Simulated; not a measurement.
# Al(111): molecular dynamics, part 2 of 3

Purpose: to see how the atoms of the slab or sheet move when hot. The start is relaxed first. Runs: 40 steps of 3 fs under a Langevin thermostat at 700 K; 70 steps of 2 fs under a Langevin thermostat at 1400 K. The slab cell is 3×3, 3 layers thick.

DFT r2SCAN+D3(BJ), plane waves, PAW, scalar-relativistic, no spin polarisation.

## (6) Frames and traces

The trajectory, every 2 steps (energies from step 0); msd is the mean square displacement from the start, of the atoms that may move:

```
time (fs)  T (K)  potential energy change (meV/atom)  msd Al (Å²)
      0.0    700                                 0.0        0.000
      6.0    445                                 2.5        0.002
     12.0    492                                 8.1        0.006
     18.0    440                                15.0        0.011
     24.0    480                                22.1        0.015
     30.0    603                                29.5        0.020
     36.0    651                                39.1        0.027
     42.0    614                                45.7        0.034
     48.0    665                                51.8        0.040
     54.0    510                                53.2        0.044
     60.0    579                                51.2        0.045
     66.0    664                                50.4        0.045
     72.0    643                                52.1        0.046
     78.0    755                                54.3        0.046
     84.0    720                                55.2        0.047
     90.0    718                                56.2        0.049
     96.0    888                                60.6        0.053
    102.0    791                                60.4        0.056
    108.0    802                                59.6        0.059
    114.0    844                                59.6        0.062
    120.0    589                                61.5        0.066
```

time (fs), T (K) and a bar:
```
      0.0        700 ##################
      6.0        445 
      9.0        564 ########
     15.0        487 ###
     21.0        512 #####
     27.0        579 #########
     30.0        603 ###########
     36.0        651 ##############
     42.0        614 ############
     48.0        665 ###############
     51.0        509 #####
     57.0        586 ##########
     63.0        639 ##############
     69.0        666 ################
     72.0        643 ##############
     78.0        755 ######################
     84.0        720 ###################
     90.0        718 ###################
     93.0        810 ##########################
     99.0        872 ##############################
    105.0        851 #############################
    111.0        735 ####################
    114.0        844 ############################
    120.0        589 ##########
```

## (7) Positions and forces

Extended XYZ, with forces in eV/Å:

```xyz
27
Lattice="8.591 0.000 0.000 4.296 7.440 0.000 0.000 0.000 16.677" Properties=species:S:1:pos:R:3:forces:R:3 pbc="T T T" time_fs=30.0 T=603 dE=0.7960
Al    1.432    0.827    1.000    0.149   -0.024   -0.017
Al    4.296    0.827    1.000    0.006    0.084   -0.067
Al    7.159    0.827    1.000   -0.068    0.036   -0.360
Al    2.864    3.307    1.000    0.017   -0.007   -0.258
Al    5.728    3.307    1.000    0.107   -0.109   -0.011
Al    8.591    3.307    1.000   -0.095    0.053    0.048
Al    4.296    5.787    1.000   -0.056    0.265   -0.276
Al    7.159    5.787    1.000   -0.003   -0.092    0.240
Al   10.023    5.787    1.000    0.020   -0.064   -0.023
Al    0.021    1.579    3.194    0.124    0.400    0.428
Al    2.955    1.764    3.316   -0.140   -0.424   -0.383
Al    5.756    1.532    3.286   -0.158    0.977   -0.073
Al    1.427    4.048    3.256   -0.358    0.552   -0.105
Al    4.306    4.264    3.136   -0.335   -0.395    0.694
Al    7.010    4.067    3.432    0.753    0.200   -0.827
Al    2.816    6.750    3.268    0.471   -1.080    0.011
Al    5.737    6.609    3.366    0.250    0.130   -0.379
Al    8.655    6.679    3.282   -0.422   -0.640   -0.109
Al    0.020   -0.064    5.527    0.194    0.064    0.247
Al    3.031    0.031    5.494   -0.361    0.141    0.404
Al    5.856   -0.010    5.592   -0.246    0.107    0.149
Al    1.490    2.543    5.515   -0.366   -0.599    0.274
Al    4.359    2.548    5.490   -0.280   -0.625    0.149
Al    7.194    2.473    5.532    0.264   -0.245    0.245
Al    2.722    4.865    5.498    0.685    0.522    0.004
Al    5.626    4.765    5.589    0.193    1.062    0.246
Al    8.621    5.045    5.639   -0.347   -0.288   -0.253
27
Lattice="8.591 0.000 0.000 4.296 7.440 0.000 0.000 0.000 16.677" Properties=species:S:1:pos:R:3:forces:R:3 pbc="T T T" time_fs=60.0 T=579 dE=1.3824
Al    1.432    0.827    1.000    0.288   -0.180   -0.544
Al    4.296    0.827    1.000    0.098    0.002    0.020
Al    7.159    0.827    1.000   -0.022   -0.029   -0.328
Al    2.864    3.307    1.000   -0.214   -0.107   -0.381
Al    5.728    3.307    1.000    0.076   -0.153   -0.079
Al    8.591    3.307    1.000   -0.035    0.072    0.132
Al    4.296    5.787    1.000   -0.041    0.326   -0.343
Al    7.159    5.787    1.000   -0.124   -0.156    0.014
Al   10.023    5.787    1.000   -0.031    0.013    0.173
Al    0.182    1.529    3.144   -0.800    0.663    0.753
Al    2.838    1.609    3.276    0.412    0.107   -0.569
Al    5.884    1.585    3.286   -0.487    0.159   -0.322
Al    1.400    4.062    3.335   -0.586    0.432   -0.763
Al    4.175    4.218    3.091    0.159   -0.292    0.964
Al    6.898    4.044    3.436    0.831    0.295   -0.105
Al    2.907    6.724    3.274   -0.083   -0.835   -0.146
Al    5.752    6.570    3.396   -0.360   -0.242   -0.013
Al    8.375    6.622    3.278    1.084   -0.392    0.077
Al   -0.051   -0.042    5.559    0.583   -0.185    0.131
Al    3.017    0.134    5.611   -0.257   -0.512    0.211
Al    5.873    0.002    5.478   -0.548   -0.034    0.320
Al    1.449    2.449    5.459   -0.217   -0.330    0.574
Al    4.316    2.446    5.272    0.025   -0.030    0.793
Al    7.234    2.406    5.674    0.015    0.314   -0.297
Al    2.713    4.811    5.471    1.272    0.452    0.279
Al    5.521    4.707    5.773    0.243    0.729   -0.311
Al    8.806    5.021    5.697   -1.283   -0.087   -0.242
27
Lattice="8.591 0.000 0.000 4.296 7.440 0.000 0.000 0.000 16.677" Properties=species:S:1:pos:R:3:forces:R:3 pbc="T T T" time_fs=90.0 T=718 dE=1.5187
Al    1.432    0.827    1.000    0.387   -0.227   -0.398
Al    4.296    0.827    1.000    0.061   -0.067    0.273
Al    7.159    0.827    1.000   -0.099   -0.084   -0.271
Al    2.864    3.307    1.000   -0.149   -0.138   -0.105
Al    5.728    3.307    1.000    0.137   -0.036    0.113
Al    8.591    3.307    1.000   -0.011    0.271   -0.225
Al    4.296    5.787    1.000   -0.037    0.088   -0.131
Al    7.159    5.787    1.000   -0.190   -0.067    0.038
Al   10.023    5.787    1.000    0.039    0.113    0.159
Al    0.132    1.656    3.058    0.077    0.078    1.155
Al    2.902    1.521    3.362   -0.263   -0.091   -1.376
Al    6.089    1.764    3.338   -0.996   -0.393   -0.147
Al    1.391    4.131    3.291    0.150    0.072   -0.040
Al    4.223    4.120    3.212    0.169    0.192   -0.052
Al    7.111    4.219    3.476   -0.208   -0.372   -0.526
Al    2.973    6.662    3.310   -0.906   -0.240    0.181
Al    5.596    6.488    3.395    0.547    0.298    0.090
Al    8.445    6.510    3.293    0.687    0.633   -0.176
Al   -0.082    0.123    5.615    0.513   -1.122   -0.137
Al    2.928    0.084    5.612    0.061   -0.563    0.223
Al    5.866    0.172    5.675   -0.662   -0.275   -0.393
Al    1.395    2.272    5.472    0.536    0.957    0.227
Al    4.229    2.551    5.232    0.586   -0.460    1.729
Al    7.376    2.473    5.648   -0.738    0.769   -0.116
Al    2.773    4.826    5.644   -0.195    0.372   -0.203
Al    5.577    4.853    5.862    0.264    0.354   -0.536
Al    8.579    5.031    5.537    0.240   -0.063    0.642
27
Lattice="8.591 0.000 0.000 4.296 7.440 0.000 0.000 0.000 16.677" Properties=species:S:1:pos:R:3:forces:R:3 pbc="T T T" time_fs=120.0 T=589 dE=1.6617
Al    1.432    0.827    1.000    0.088   -0.116    0.046
Al    4.296    0.827    1.000    0.176   -0.018   -0.134
Al    7.159    0.827    1.000    0.009   -0.099   -0.027
Al    2.864    3.307    1.000    0.273   -0.218   -0.113
Al    5.728    3.307    1.000    0.059   -0.074    0.202
Al    8.591    3.307    1.000   -0.159    0.187   -0.532
Al    4.296    5.787    1.000   -0.158    0.001    0.042
Al    7.159    5.787    1.000   -0.251   -0.039    0.027
Al   10.023    5.787    1.000    0.181    0.258   -0.504
Al    0.030    1.802    3.156    0.795   -0.617    0.505
Al    3.038    1.389    3.281   -0.324    0.672   -0.430
Al    6.087    1.664    3.366   -1.469   -0.169   -0.140
Al    1.422    4.180    3.084    0.294   -0.303    1.150
Al    4.367    4.066    3.333   -0.620   -0.565   -0.146
Al    7.127    4.237    3.507   -0.019   -0.068   -0.955
Al    2.844    6.522    3.464   -0.237    0.257   -0.164
Al    5.471    6.386    3.390    1.000    1.158    0.099
Al    8.602    6.493    3.179    0.023    0.388    0.686
Al    0.017    0.090    5.675    0.371    0.061   -0.200
Al    3.000    0.194    5.618   -0.186   -0.707    0.154
Al    5.909    0.226    5.837   -0.386   -0.387   -0.502
Al    1.583    2.435    5.288   -0.371    0.559    0.644
Al    4.367    2.523    5.511    0.134   -0.073    0.274
Al    7.188    2.636    5.584    0.539   -0.298    0.562
Al    2.919    4.968    5.737   -0.384   -0.167   -0.316
Al    5.706    4.905    5.907   -0.235    0.498   -0.480
Al    8.426    5.160    5.621    0.854   -0.119    0.252
```

Reading of run 1. Against a set 700 K the second half averages 737 K with a spread of 89 K (in equilibrium 18 atoms would scatter by about 135 K, over a far longer run). The farthest move is 0.40 Å, against a mean nearest distance of 2.8 Å at the start: no atom has changed site so far.

## (8) Run 2

70 steps of 2 fs under a Langevin thermostat at 1400 K, starting from the last frame of an earlier run, with new velocities.

input.yaml reads:

```yaml
accuracy: low
crystal:
  lattice:
    - [8.591347, 0.0, 0.0]
    - [4.295674, 7.440325, 0.0]
    - [0.0, 0.0, 16.676537]
  atoms:
    - { symbol: Al, position: [0.11111111, 0.1111111, 0.05996452] }
    - { symbol: Al, position: [0.44444446, 0.11111109, 0.05996452] }
    - { symbol: Al, position: [0.77777781, 0.11111108, 0.05996452] }
    - { symbol: Al, position: [0.11111111, 0.44444442, 0.05996452] }
    - { symbol: Al, position: [0.44444446, 0.44444441, 0.05996452] }
    - { symbol: Al, position: [0.7777778, 0.4444444, 0.05996452] }
    - { symbol: Al, position: [0.11111111, 0.77777775, 0.05996452] }
    - { symbol: Al, position: [0.44444446, 0.77777773, 0.05996452] }
    - { symbol: Al, position: [0.7777778, 0.77777772, 0.05996452] }
    - { symbol: Al, position: [-0.1175739, 0.24222518, 0.18925344] }
    - { symbol: Al, position: [0.26024695, 0.18673594, 0.19671855] }
    - { symbol: Al, position: [0.59663405, 0.22364272, 0.20183006] }
    - { symbol: Al, position: [-0.11544758, 0.56186378, 0.18493352] }
    - { symbol: Al, position: [0.23502756, 0.54644802, 0.19988606] }
    - { symbol: Al, position: [0.54482601, 0.56950119, 0.21029325] }
    - { symbol: Al, position: [-0.10720038, 0.87651655, 0.20771944] }
    - { symbol: Al, position: [0.20759996, 0.85829181, 0.20328065] }
    - { symbol: Al, position: [0.56488973, 0.87263821, 0.19065197] }
    - { symbol: Al, position: [-0.00407657, 0.01209564, 0.34028511] }
    - { symbol: Al, position: [0.33612206, 0.02612299, 0.33690398] }
    - { symbol: Al, position: [0.67261195, 0.03040709, 0.3500318] }
    - { symbol: Al, position: [0.02055365, 0.32730131, 0.31709666] }
    - { symbol: Al, position: [0.33882244, 0.33903891, 0.33045743] }
    - { symbol: Al, position: [0.65954215, 0.35426478, 0.33483264] }
    - { symbol: Al, position: [0.00588944, 0.66766603, 0.34403636] }
    - { symbol: Al, position: [0.33445882, 0.65928758, 0.35420294] }
    - { symbol: Al, position: [0.63398496, 0.69357398, 0.33703758] }
basis:
  ecutwfc: 500.0
kpoints:
  mp_grid: { grid: [2, 2, 1] }
hamiltonian:
  xc: r2scan
  dispersion: d3bj
scf:
  occupations: { method: fermi_dirac, width: 0.15 }
  lower_state_search: "off"
md:
  timestep: 2
  n_steps: 70
  ensemble: nvt_langevin
  temperature: 1400.0
  initial_velocities: maxwell_boltzmann
  seed: 240701
  friction: 0.05
  constraints: [{ sites: [0, 1, 2, 3, 4, 5, 6, 7, 8] }]
```

Launch:

```sh
> dft run input.yaml --threads 2 --pin off --max-ram 5120MiB --backend cpu --events-out ev --progress --plain --runs-dir out
```

Log (excerpt; [...] marks lines left out):

```text
Warning: md: disabling space-group detection — thermal motion breaks the input geometry's symmetry, so no spatial operation reduces the k-mesh or symmetrises the density; time reversal is kept, so that k and −k are solved as one point where they differ and the mesh holds both, and exact [...]
Warning: the engine holds no damping parameters fitted to this dispersion correction and functional, so the run takes those fitted to r2scan beside the three-body term, which d3bj leaves out (hamiltonian.dispersion, under Limitations)
settings of this run that can trade accuracy for cost: accuracy: low. Do not mix this run's numbers with those of runs without the same settings; the input reference describes each key
[...]
Warning: RAYON_NUM_THREADS=2 ignored (pool sized by the plan → 2); use --threads N
[...]
md step     0: t =     0.00 fs  T =  1400.0 K  F+E_penalty+E_count = -14585.70338914 eV  E_kin = 3.257352 eV  (8 SCF iters)
[...]
md step     5: t =    10.00 fs  T =  1227.3 K  F+E_penalty+E_count = -14585.10743732 eV  E_kin = 2.855510 eV  (6 SCF iters)
[...]
md step    10: t =    20.00 fs  T =  1315.2 K  F+E_penalty+E_count = -14584.75398854 eV  E_kin = 3.060093 eV  (7 SCF iters)
[...]
md step    15: t =    30.00 fs  T =  1433.1 K  F+E_penalty+E_count = -14584.47385524 eV  E_kin = 3.334320 eV  (6 SCF iters)
[...]
md step    20: t =    40.00 fs  T =  1055.3 K  F+E_penalty+E_count = -14584.35695173 eV  E_kin = 2.455311 eV  (7 SCF iters)
[...]
md step    21: t =    42.00 fs  T =   786.4 K  F+E_penalty+E_count = -14584.41452023 eV  E_kin = 1.829645 eV  (6 SCF iters)
```

## (9) The output, continued: dynamics from the last frame of the run before

Output, continued (excerpt; [...] marks lines left out):

```text
[...]
md step    22: t =    44.00 fs  T =   997.2 K  F+E_penalty+E_count = -14584.47830394 eV  E_kin = 2.320208 eV  (6 SCF iters)
[...]
md step    34: t =    68.00 fs  T =  1471.3 K  F+E_penalty+E_count = -14585.23756786 eV  E_kin = 3.423298 eV  (5 SCF iters)
[...]
md step    46: t =    92.00 fs  T =  1181.2 K  F+E_penalty+E_count = -14584.69484283 eV  E_kin = 2.748252 eV  (6 SCF iters)
[...]
  atom   6  Al     0.19536352    -0.01406565    -0.34996193
  atom   7  Al    -0.05879113     0.07057315     0.49321834
  atom   8  Al     0.14377304    -0.00476504     0.10315654
[...]
--- MD trajectory: 70 steps, t = 0.0 → 140.0 fs ---
  final state: T = 1168.4 K   F+E_penalty+E_count = -14584.93204349 eV   E_kin = 2.718470 eV
settings of this run that can trade accuracy for cost: accuracy: low. Do not mix this run's numbers with those of runs without the same settings; the input reference describes each key
```

Run time: 37 min. Hardware: 2 threads of Arm Neoverse V1, shared host; peak memory 2.6 GiB.

## (10) What the atoms did

The trajectory, every 3 steps (energies from step 0); msd is the mean square displacement from the start, of the atoms that may move:

```
time (fs)  T (K)  potential energy change (meV/atom)  msd Al (Å²)
      0.0   1400                                 0.0        0.000
      6.0   1308                                11.2        0.004
     12.0   1284                                25.9        0.013
     18.0   1534                                31.8        0.028
     24.0   1219                                40.9        0.047
     30.0   1433                                45.5        0.066
     36.0   1302                                52.4        0.087
     42.0    786                                47.7        0.102
     48.0   1235                                40.1        0.113
     54.0    929                                27.9        0.118
     60.0   1410                                18.8        0.122
     66.0   1657                                15.4        0.128
     72.0   1361                                23.9        0.142
     78.0   1252                                30.1        0.153
     84.0   1365                                34.7        0.163
     90.0   1146                                39.0        0.175
     96.0   1178                                33.9        0.181
    102.0   1105                                29.3        0.181
    108.0   1355                                27.9        0.180
    114.0   1624                                27.0        0.173
    120.0   1651                                26.0        0.164
    126.0   1341                                23.1        0.157
    132.0   1157                                23.1        0.160
    138.0   1003                                27.0        0.164
    140.0   1168                                28.6        0.164
```

time (fs), T (K) and a bar:
```
      0.0       1400 #####################
      6.0       1308 ##################
     12.0       1284 #################
     18.0       1534 ##########################
     24.0       1219 ###############
     30.0       1433 ######################
     36.0       1302 ##################
     42.0        786 
     48.0       1235 ###############
     54.0        929 #####
     60.0       1410 #####################
     66.0       1657 ##############################
     74.0       1409 #####################
     80.0       1329 ###################
     86.0       1253 ################
     92.0       1181 ##############
     98.0       1033 ########
    104.0       1319 ##################
    110.0       1541 ##########################
    116.0       1662 ##############################
    122.0       1522 #########################
    128.0       1388 #####################
    134.0       1069 ##########
    140.0       1168 #############
```

[end of part 2 of 3]
